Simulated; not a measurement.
# Ta4W: properties of a relaxed candidate, part 3 of 3

The task, for Ta4W: see whether it has a gap, which orbitals make up the states near it and how charge is shared, tighten the relaxation, test it by its phonons and see how the gap depends on the functional.

DFT PBE, scalar-relativistic, plane waves, PAW.

**5. Phonons at the zone centre**

Input file input.yaml:

```yaml
crystal:
  lattice:
    - [-1.6402290179, 1.6402290179, 8.2768193945]
    - [1.6402290179, -1.6402290179, 8.2768193945]
    - [1.6402290179, 1.6402290179, -8.2768193945]
  atoms:
    - { symbol: Ta, position: [0.5961608115, 0.5961608115, 0.0] }
    - { symbol: Ta, position: [0.1996089173, 0.1996089173, 0.0] }
    - { symbol: Ta, position: [0.8003910827, 0.8003910827, 0.0] }
    - { symbol: Ta, position: [0.4038391885, 0.4038391885, 0.0] }
    - { symbol: W, position: [0.0, 0.0, 0.0] }
basis:
  ecutwfc: 420
kpoints:
  mp_grid: { grid: [16, 16, 16] }
hamiltonian:
  xc: pbe
scf:
  occupations: { method: fermi_dirac, width: 0.15 }
output:
  eigenvalues: true
phonons:
  method: dfpt
  eigenvectors: true
```

The run is started by

```
> dft run input.yaml --threads 1 --pin off --max-ram 3072MiB --backend cpu --events-out ev --progress --plain --runs-dir out
```

The program printed:

```text
Warning: RAYON_NUM_THREADS=1 ignored (pool sized by the plan → 1); use --threads N
band count auto-derived: 41 (N_el = 66.0; filled up to band 33; 40 by the electrons, moments and atoms)
zone centre: on kpoints.mp_grid the ground state, and the responses unless they are solved on pairs of k-points, stand on 621 of the mesh's 4096 k-points, reduced under 4 symmetry operations, with k and −k counted as one. Each operation leaves every solved displacement unchanged or reverses it
Engine: dft, aarch64-unknown-linux-gnu
Pseudopotentials: kind: paw
Pseudopotential: Ta, paw, valence charge 13, recommended cutoff 420 eV (normal), Ta.paw
Pseudopotential: W, paw, valence charge 14, recommended cutoff 420 eV (normal), W.paw
Functional definition: PBE
  parameter kappa = 0.804
  parameter beta = 0.06672455060314922
  exchange = pbe_x(kappa = kappa, mu = beta*pi^2/3)
  correlation = pbe_c(beta = beta)
Crystal: 5 atoms, lattice volume = 89.070 Å³
Basis set: ecut = 420 eV, 1775 PW (Γ), exchange–correlation on 120×120×120 points (8 copies of the dense FFT grid, shifted against one another)
Bands: 41, of which v1, the nominal top of the filled ones, is band 33 counted from 1 (32 counted from 0)
Symmetry: 16 space group operations
k-points: 621 of 4096 (irreducible under 4 space group operations, time reversal used)
Non-local potential: Ta, projectors of the file, l = 0: 3, l = 1: 2, l = 2: 2, l = 3: 1
Non-local potential: W, projectors of the file, l = 0: 3, l = 1: 2, l = 2: 2, l = 3: 1
PAW form: soft (Blöchl's): semilocal exchange-correlation on the pseudo side does not see the compensation charge
PAW one-centre angular grid: Ta, 590 points (default); XC on 64 Gauss nodes
PAW one-centre angular grid: W, 590 points (default); XC on 64 Gauss nodes
Initial density: superposition of atomic densities (neutral atoms: chi_scale 0, normalization atom), corrected by the library's trained network
Initial wavefunctions: pseudopotential atomic-orbital guess
Functional: x = pbe(κ = 0.804, μ = 0.2195149727645171), c = pbe(β = 0.06672455060314922)
SCF iter   1: F=—  HF=-50114.240323 eV  |F-HF|=—  |Δ(HF+E_count)|=         —  Δρ=7.50e-3  dr2=4.64e-1  ethr=1.77e-3  ⟨swp⟩=4.2  Hψ=94894  notcnv=0
preconditioner: auto → Kerker (q_TF=auto, 2.595 Å⁻¹)  [metal: Δε(μ)=0.002 eV  Ē_g=4.663 eV  σ=0.150 eV  W_gap=0.00  n_scr=22 (ndim 8)  ℏωp=20.1 eV  f_vac=0.000  D(μ)=5.43/eV (n_scr^D=60)]
SCF iter   2: F=—  HF=-50114.222126 eV  |F-HF|=—  |Δ(HF+E_count)|=   1.82e-2  Δρ=3.99e-3  dr2=1.35e-1  ethr=7.04e-4  ⟨swp⟩=1.0  Hψ=30431  notcnv=0
SCF iter   3: F=—  HF=-50114.214889 eV  |F-HF|=—  |Δ(HF+E_count)|=   7.24e-3  Δρ=5.06e-4  dr2=1.93e-4  ethr=2.05e-4  ⟨swp⟩=1.2  Hψ=25580  notcnv=0
SCF iter   4: F=—  HF=-50114.214840 eV  |F-HF|=—  |Δ(HF+E_count)|=   4.88e-5  Δρ=8.88e-5  dr2=2.77e-5  ethr=2.92e-7  ⟨swp⟩=2.0  Hψ=34421  notcnv=0
SCF iter   5: F=—  HF=-50114.214843 eV  |F-HF|=—  |Δ(HF+E_count)|=   2.11e-6  Δρ=1.76e-5  dr2=1.20e-6  ethr=4.19e-8  ⟨swp⟩=2.1  Hψ=30459  notcnv=0
SCF iter   6: F=—  HF=-50114.214880 eV  |F-HF|=—  |Δ(HF+E_count)|=   3.72e-5  Δρ=3.28e-6  dr2=8.68e-9  ethr=1.82e-9  ⟨swp⟩=1.8  Hψ=29234  notcnv=0
SCF iter   7: F=—  HF=-50114.214880 eV  |F-HF|=—  |Δ(HF+E_count)|=   1.88e-9  Δρ=5.61e-7  dr2=4.52e-10  ethr=1.31e-11  ⟨swp⟩=2.0  Hψ=40764  notcnv=0
SCF iter   8: F=-50114.214880 eV  HF=-50114.214880 eV  |F-HF|=7.28e-12  |Δ(HF+E_count)|=  4.37e-11  Δρ=7.46e-8  dr2=5.30e-12  ethr=1.00e-12  ⟨swp⟩=5.4  Hψ=133210  notcnv=0
the search or the solves at the SCF's close seem to have found levels that the self-consistency loop had missed (the run counts 1). By its estimate they hold under 1e-12 electrons; where the run keeps them, the occupations were computed again with them
SCF 1 converged in 8 iterations: F = -50114.214880 eV  dr2 = 5.30e-12
DFPT response loops at Γ: preconditioner auto → Kerker (q_TF=auto, 2.595 Å⁻¹) (partly filled bands, converged f_vac=0.000); β = 1.00, the filter's whole step (`scf.mixing.beta` (0.50) is not read by the response loops under this deck's `scf.mixing.preconditioner`; to damp them name `kerker` or `kerker_dos`, under which they read `scf.mixing.beta`, and type it under 1.00, their step now; both keys bind the ground state too); Broyden in place of MSR1
the run's response loops start from zero, take more passes and end by a threshold: the memory limit or budget leaves too little room for the subspace of the ground state's own states beside the solves, or none could be made (phonons.method)
```

Run time: 18 min. Hardware: 1 thread of Arm Neoverse V2, shared host.

The run hit its time limit, so its numbers aren't used.

**6. The same geometry with LDA**

Input file input.yaml:

```yaml
crystal:
  lattice:
    - [-1.6394818, 1.6394818, 8.2702159]
    - [1.6394818, -1.6394818, 8.2702159]
    - [1.6394818, 1.6394818, -8.2702159]
  atoms:
    - { symbol: Ta, position: [0.596189, 0.596189, 0.0] }
    - { symbol: Ta, position: [0.199596, 0.199596, 0.0] }
    - { symbol: Ta, position: [0.800404, 0.800404, 0.0] }
    - { symbol: Ta, position: [0.403811, 0.403811, 0.0] }
    - { symbol: W, position: [0.0, 0.0, 0.0] }
basis:
  ecutwfc: 420
kpoints:
  mp_grid: { grid: [16, 16, 16] }
  band_path:
    path:
      - [[0.0, 0.0, 0.0], [0.0, 0.0, 0.5], [0.25, 0.25, 0.25], [0.0, 0.5, 0.0], [0.0, 0.0, 0.0], [0.5, 0.5, -0.5], [0.2598247, 0.7401753, -0.2598247]]
      - [[-0.2598247, 0.2598247, 0.2598247], [0.0, 0.0, 0.0]]
      - [[0.0, 0.0, 0.5], [-0.01964941, 0.01964941, 0.5]]
      - [[0.5, 0.5, -0.01964941], [0.5, 0.5, -0.5]]
    npoints: 14
hamiltonian:
  xc: lda
scf:
  occupations: { method: gaussian, width: 0.1 }
  n_extra_bands: 12
output:
  forces: true
  stress: true
  eigenvalues: true
  populations: true
  dos: { projected: true, de: 0.02, nscf_kmesh: { grid: [20, 20, 20] } }
  bader: true
  write_density: true
  write_potential: true
  elf: true
  volumetric_format: npy
```

The run is started by

```
> dft run input.yaml --threads 1 --pin off --max-ram 3072MiB --backend cpu --events-out ev --progress --plain --runs-dir out
```

The program printed:

```text
Warning: RAYON_NUM_THREADS=1 ignored (pool sized by the plan → 1); use --threads N
basis.fft_grid_basis auto: the FFT boxes are laid along the combinations [[1, -1, 0], [0, 1, 0], [1, 0, 1]] of the cell's own vectors, 4.637, 8.589 and 3.279 Å long. The dense box has 32×60×24 points. Along the cell's own vectors, as sized, it would have 60×60×60, 4.69 times as many. Of the 16 symmetry operations that the crystal satisfies within crystal.symmetry.tolerance (time reversal apart; of a slab, those that keep its plane) the dense box along the cell's own vectors carries 16, and the one as laid loses 14 of those. basis.fft_grid_basis: typed keeps the cell's own vectors: state it where this run's energies or levels are differenced outside the engine with another run's, or held beside a run that keeps those vectors. Those combinations have planes normal to reciprocal vector 3, as the cell's own vectors have. Each planar average written beside output.write_density, output.write_potential has a row for each plane of the box: 24. The volumetric files lie along those combinations, not along the cell's own vectors: a cube or XSF file states them, and fields.json those of NumPy files.
scf.n_extra_bands = 12 over 33 filled bands (N_el = 66.0): the run solves 45 bands
Engine: dft, aarch64-unknown-linux-gnu
Pseudopotentials: kind: paw
Pseudopotential: Ta, paw, valence charge 13, recommended cutoff 420 eV (normal), Ta.paw
Pseudopotential: W, paw, valence charge 14, recommended cutoff 420 eV (normal), W.paw
Functional definition: SPW92
  exchange = slater_x
  correlation = pw_c
Crystal: 5 atoms, lattice volume = 88.918 Å³
Basis set: ecut = 420 eV, 1775 PW (Γ), FFT grids on a1−a2, a2, a1+a3
Bands: 45, of which v1, the nominal top of the filled ones, is band 33 counted from 1 (32 counted from 0)
Symmetry: 16 space group operations
Space group: I4/mmm (ITA 139), of the structure as read, at distance tolerance 4.5e-5 Å
k-points: 349 of 4096
Non-local potential: Ta, projectors of the file, l = 0: 3, l = 1: 2, l = 2: 2, l = 3: 1
Non-local potential: W, projectors of the file, l = 0: 3, l = 1: 2, l = 2: 2, l = 3: 1
PAW form: soft (Blöchl's): semilocal exchange-correlation on the pseudo side does not see the compensation charge
PAW frozen core: Ta, regenerated for the run's functional, and the local potential with it (the file was generated under x = pbe(κ = 0.804, μ = 0.2195149727645171), c = pbe(β = 0.06672455060314922))
PAW frozen core: W, regenerated for the run's functional, and the local potential with it (the file was generated under x = pbe(κ = 0.804, μ = 0.2195149727645171), c = pbe(β = 0.06672455060314922))
PAW one-centre angular grid: Ta, 590 points (default); XC on 64 Gauss nodes
PAW one-centre angular grid: W, 590 points (default); XC on 64 Gauss nodes
Initial density: superposition of atomic densities (neutral atoms: chi_scale 0, normalization atom), corrected by the library's trained network
Initial wavefunctions: pseudopotential atomic-orbital guess
Functional: x = slater, c = lda
SCF iter   1: F=—  HF=-48860.345373 eV  |F-HF|=—  |Δ(HF+E_count)|=         —  Δρ=9.82e-3  dr2=5.76e-1  ethr=1.77e-3  ⟨swp⟩=4.9  Hψ=59165  notcnv=0  defer=169
preconditioner: auto → Kerker (q_TF=auto, 2.596 Å⁻¹)  [metal: Δε(μ)=0.000 eV  Ē_g=5.311 eV  σ=0.100 eV  W_gap=0.00  n_scr=22 (ndim 8)  ℏωp=20.1 eV  f_vac=0.000  D(μ)=5.77/eV (n_scr^D=60)]
SCF iter   2: F=—  HF=-48860.321399 eV  |F-HF|=—  |Δ(HF+E_count)|=   2.40e-2  Δρ=5.53e-3  dr2=1.78e-1  ethr=8.73e-4  ⟨swp⟩=1.0  Hψ=18501  notcnv=0  defer=351
SCF iter   3: F=—  HF=-48860.310437 eV  |F-HF|=—  |Δ(HF+E_count)|=   1.10e-2  Δρ=6.72e-4  dr2=2.82e-4  ethr=2.69e-4  ⟨swp⟩=1.2  Hψ=14233  notcnv=0  defer=351
SCF iter   4: F=—  HF=-48860.310269 eV  |F-HF|=—  |Δ(HF+E_count)|=   1.68e-4  Δρ=1.06e-4  dr2=2.15e-5  ethr=4.27e-7  ⟨swp⟩=2.0  Hψ=18567  notcnv=0  defer=351
SCF iter   5: F=—  HF=-48860.310265 eV  |F-HF|=—  |Δ(HF+E_count)|=   4.15e-6  Δρ=1.85e-5  dr2=8.72e-7  ethr=3.26e-8  ⟨swp⟩=2.4  Hψ=21437  notcnv=0  defer=388
SCF iter   6: F=-48860.310265 eV  HF=-48860.310265 eV  |F-HF|=5.33e-9  |Δ(HF+E_count)|=   9.50e-8  Δρ=3.89e-6  dr2=1.17e-8  ethr=1.52e-10  ⟨swp⟩=13.3  Hψ=101607  notcnv=0
SCF 1 converged in 6 iterations: F = -48860.310265 eV  dr2 = 1.17e-8
NSCF: frozen V_eff on 130 k-points
NSCF: frozen V_eff on 641 k-points
SCF converged after 6 iterations
Free energy (F): -48860.310265 eV
Harris-Foulkes:  -48860.310265 eV  (|F-HF|=5.33e-9)
Internal energy: -48860.281289 eV  (E = F + TS)
E sigma→0 (E₀):  -48860.295777 eV
Entropy (-TS):   -0.028976 eV (-5.795 meV/atom)
Fermi energy:    18.605606 eV
--- Per-component energies (eV) ---
  E_band       = -540.050999
  E_kinetic    = 1912.500336
  E_local      = -2907.623473  (includes V_loc(G=0)·N_el)
  E_nonlocal   = 88.983671
  E_hartree    = 1010.896389
  E_xc         = -1131.005965
  E_vxc        = -1053.501507  (∫ρ·V_xc dr)
  E_paw        = -40905.060781  (= ΣΔE_a)
  E_vpaw       = -602.203356  (= ΣTr[D̂ρ^β])
  E_aug_tail   = 0.000492  (compensation charges beyond the density's cutoff)
  E_ewald      = -6930.290723
  E_core_change = 1.318764  (= ΣΔE_core)
  E_smearing   = -0.028976  (= −TS)
  E_closure    = 0.000000  (closes the sum)
  Σ components = -48860.310265   (vs F -48860.310265, Δ=0.00e0)
--- Forces (eV/Å), atoms counted from 1 ---
  atom   1  Ta    -0.00000000     0.00000000    -0.04454375
  atom   2  Ta    -0.00000000     0.00000000     0.02213591
  atom   3  Ta     0.00000000    -0.00000000    -0.02213591
  atom   4  Ta     0.00000000     0.00000000     0.04454375
  atom   5  W      0.00000000     0.00000000     0.00000000
  max |Σ_I F_I| component: 3.47e-17 eV/Å
--- Stress (GPa, compression-positive) ---
      -12.315798      -0.000000       0.000000
       -0.000000     -12.315798      -0.000000
        0.000000      -0.000000     -12.254110
  P = ⅓ Tr σ = -12.2952 GPa (-122.952 kbar)
--- Band table (eV; the first three rows and the last of 349) ---
  k-point 0: bands = ["-54.5074", "-48.4641", "-48.4290", "-48.3691", "-48.2956", "-18.7680", "-18.7113", "-18.7113", "-15.2711", "-15.1278", "-15.1278", "-15.0680", "-14.9370", "-14.9309", "-14.9309", "-14.7231", "-14.7231", "-14.5267", "-14.4926", "-14.4926", "10.6120", "13.5691", "13.7064", "14.8537", "15.0971", "15.3508", "15.3606", "18.5936", "18.6537", "18.7613", "18.7613", "18.9174", "19.3318", "19.3318", "19.3840", "19.3840", "20.5649", "21.0918", "22.2489", "22.2560", "22.5920", "22.5920", "22.7882", "22.7882", "23.2673"]
  k-point 1: bands = ["-54.5069", "-48.4608", "-48.4274", "-48.3692", "-48.2978", "-18.7685", "-18.7174", "-18.7162", "-15.2656", "-15.1585", "-15.1410", "-15.0420", "-15.0340", "-14.9400", "-14.8382", "-14.7291", "-14.7222", "-14.5216", "-14.5188", "-14.4948", "10.7877", "13.6454", "13.7766", "14.9620", "15.2017", "15.4607", "15.4660", "18.1475", "18.2419", "18.6291", "18.6555", "18.8953", "19.2420", "19.3248", "19.7074", "19.8368", "21.1622", "21.4348", "21.5227", "21.6502", "22.1014", "22.2540", "22.6501", "22.8413", "23.2196"]
  k-point 2: bands = ["-54.5056", "-48.4515", "-48.4229", "-48.3695", "-48.3042", "-18.7691", "-18.7351", "-18.7307", "-15.2613", "-15.2097", "-15.1784", "-15.1010", "-14.9984", "-14.9658", "-14.7942", "-14.7461", "-14.7190", "-14.5699", "-14.5151", "-14.5010", "11.2917", "13.8826", "13.9976", "15.2808", "15.4984", "15.7728", "15.7758", "17.6605", "17.7785", "18.0930", "18.2606", "18.6320", "19.0459", "19.6159", "19.8781", "20.0527", "20.4829", "20.5814", "21.7570", "22.2806", "22.3116", "22.6109", "22.8162", "22.9907", "23.1410"]
  k-point 348: bands = ["-54.5074", "-48.4616", "-48.4335", "-48.3663", "-48.2963", "-18.7681", "-18.7113", "-18.7113", "-15.2279", "-15.1909", "-15.1220", "-15.1220", "-14.9444", "-14.9444", "-14.7973", "-14.7125", "-14.7125", "-14.5867", "-14.4955", "-14.4955", "11.3439", "11.6133", "14.5917", "14.6201", "15.5512", "15.5718", "16.3324", "16.7129", "18.7273", "18.7273", "19.0423", "19.1276", "19.1276", "19.9360", "20.3537", "20.3537", "20.5528", "20.5528", "20.9443", "21.0321", "22.4522", "22.4665", "22.6345", "22.7438", "23.1042"]
--- Löwdin populations: 5 sites ---
  site symbol       q [e]
     0     Ta     12.8986
     1     Ta     12.9381
     2     Ta     12.9381
     3     Ta     12.8986
     4      W     13.8966
  spilling = 0.006516 (of n_electrons = 66.000000)
--- Bader charges: 5 sites ---
  site symbol  charge [e]  shift [e]
     0     Ta      0.2952     0.0000
     1     Ta      0.0081     0.0000
     2     Ta      0.0081     0.0000
     3     Ta      0.2952     0.0000
     4      W     -0.6067     0.0001
  estimated error of the sums over rays = 7.1e-4 e
```

Wall time 4.4 min (1 thread of Arm Neoverse V2, shared host); peak memory 1.7 GiB.

Per atom:

```csv
atom,Löwdin electrons,Bader charge (e),Bader volume (Å³)
Ta1,12.90,+0.30,16.8
Ta2,12.94,+0.01,18.1
Ta3,12.94,+0.01,18.1
Ta4,12.90,+0.30,16.8
W5,13.90,-0.61,19.2
```

The Löwdin counts miss 0.43 of the 66 electrons, which the atomic orbitals do not span, so they are no charges.


```
point  band 29  band 30  band 31  band 32  band 33  band 34  band 35  band 36
    Γ     0.05     0.16     0.16     0.31     0.73     0.73     0.78     0.78
    X    -1.67    -1.65    -0.83    -0.77     0.63     0.74     1.70     3.10
    P    -1.39    -1.33    -1.33    -0.10    -0.10     1.39     1.39     3.10
    N    -1.01    -0.83    -0.18    -0.04     0.30     0.72     1.27     1.45
    Γ     0.05     0.16     0.16     0.31     0.73     0.73     0.78     0.78
    M     0.12     0.12     0.44     0.52     0.52     1.33     1.75     1.75
    S    -0.90    -0.73    -0.48    -0.36     0.91     0.99     1.12     1.23
   S0    -0.90    -0.73    -0.48    -0.36     0.91     0.99     1.12     1.23
    Γ     0.05     0.16     0.16     0.31     0.73     0.73     0.78     0.78
    X    -1.67    -1.65    -0.83    -0.77     0.63     0.74     1.70     3.10
    R    -1.60    -1.55    -0.84    -0.78     0.58     0.70     1.63     3.09
    G    -1.60    -1.55    -0.84    -0.78     0.58     0.70     1.63     3.09
    M     0.12     0.12     0.44     0.52     0.52     1.33     1.75     1.75
```

States per cell in windows of 1 eV, from dos.tsv and pdos.tsv (zero at the Fermi level):

```csv
from,to,total,Ta 6s,Ta 5d,W 5d
-8,-7,0.21,0.15,0.00,0.00
-7,-6,0.46,0.32,0.02,0.00
-6,-5,0.81,0.50,0.10,0.03
-5,-4,2.38,0.79,0.95,0.33
-4,-3,4.27,0.69,2.46,0.88
-3,-2,3.19,0.21,2.18,0.68
-2,-1,7.20,0.10,5.08,1.83
-1,0,7.54,0.44,5.31,1.29
0,1,3.09,0.18,2.11,0.43
1,2,2.25,0.07,1.68,0.33
2,3,4.37,0.07,3.22,0.94
3,4,6.32,0.09,4.37,1.65
```

The solved bands begin to run out at 4.1 eV, so nothing above is shown.

Below -8 eV lie 40 or so more states.

Axes a, b and c in the maps are those of this run's conventional cell (a, b, c = 3.279, 3.279, 16.540 Å).

Density in a lattice plane of the grid's cell (edges 3.28 and 16.54 Å, at 0.000 of the third edge), which holds Ta and W.

Ten even steps from ' ' (0.21 e/Å³) to '@' (4.06 e/Å³):
```
--..      ..
            
--..      ..
##%%      %%
::..      ..
            
::          
%%%%      %%
==..      ..
            
==..      ..
%%%%      %%
::          
            
::..      ..
##%%      %%
--..      ..
            
--..      ..
%%@@      @@
```
Columns run along the first of these edges and rows up along the second, over one cell in 6 and 20 even steps from the bottom left corner. Atoms in the plane (fractional): Ta at (0.00, 0.60), Ta at (0.00, 0.20), Ta at (0.00, 0.80), Ta at (0.00, 0.40), W at (0.00, 0.00).

ELF in the same plane.

Values, 12 rows by 6 columns:
```
0.28 0.42 0.47 0.38 0.47 0.42
0.71 0.61 0.23 0.51 0.23 0.61
0.46 0.28 0.35 0.56 0.35 0.28
0.13 0.24 0.47 0.51 0.47 0.24
0.16 0.69 0.17 0.38 0.17 0.69
0.32 0.45 0.50 0.41 0.50 0.45
0.16 0.69 0.17 0.38 0.17 0.69
0.13 0.24 0.47 0.51 0.47 0.24
0.46 0.28 0.35 0.56 0.35 0.28
0.71 0.61 0.23 0.51 0.23 0.61
0.28 0.42 0.47 0.38 0.47 0.42
0.00 0.64 0.16 0.42 0.16 0.64
```
Columns run along the first of these edges and rows up along the second, over one cell in 6 and 12 even steps from the bottom left corner. Atoms in the plane (fractional): Ta at (0.00, 0.60), Ta at (0.00, 0.20), Ta at (0.00, 0.80), Ta at (0.00, 0.40), W at (0.00, 0.00).

Both are smooth fields of the valence electrons: close to the nuclei they are not physical.

The highest ELF values outside the cores: 0.56 between the atoms, 1.8 Å from Ta.

**7. Comparison of the levels of theory**

```csv
level,gap (eV),pressure (GPa),CPU time,against the first
PBE,0.00,0.0,4.4 min,× 1
LDA,0.00,-12.3,4.4 min,× 0.99
```

All at the geometry relaxed with the first.

**8. Results**

What follows sums up all 3 parts.

| quantity | value |
| --- | --- |
| gap | none (metal) |
| states at the Fermi level | 5.69 per eV per cell |
| Bader charges | Ta +0.01 to +0.33, W -0.68 e |
| gap (LDA) | none (metal) |
| states at the Fermi level (LDA) | 5.79 per eV per cell |
| Bader charges (LDA) | Ta +0.01 to +0.30, W -0.61 e |

**Reading.** It comes out metallic. Of the projected weight within 0.25 eV of the Fermi level, the largest part is Ta 5d (73 %). Bader charges reach 0.7 e, so charge transfer in this metal is moderate. All levels find a metal. At this fixed cell LDA gives -12.3 GPa, so it would relax to a smaller volume. These runs have no spin-orbit coupling; with Ta, W it would split and shift bands.
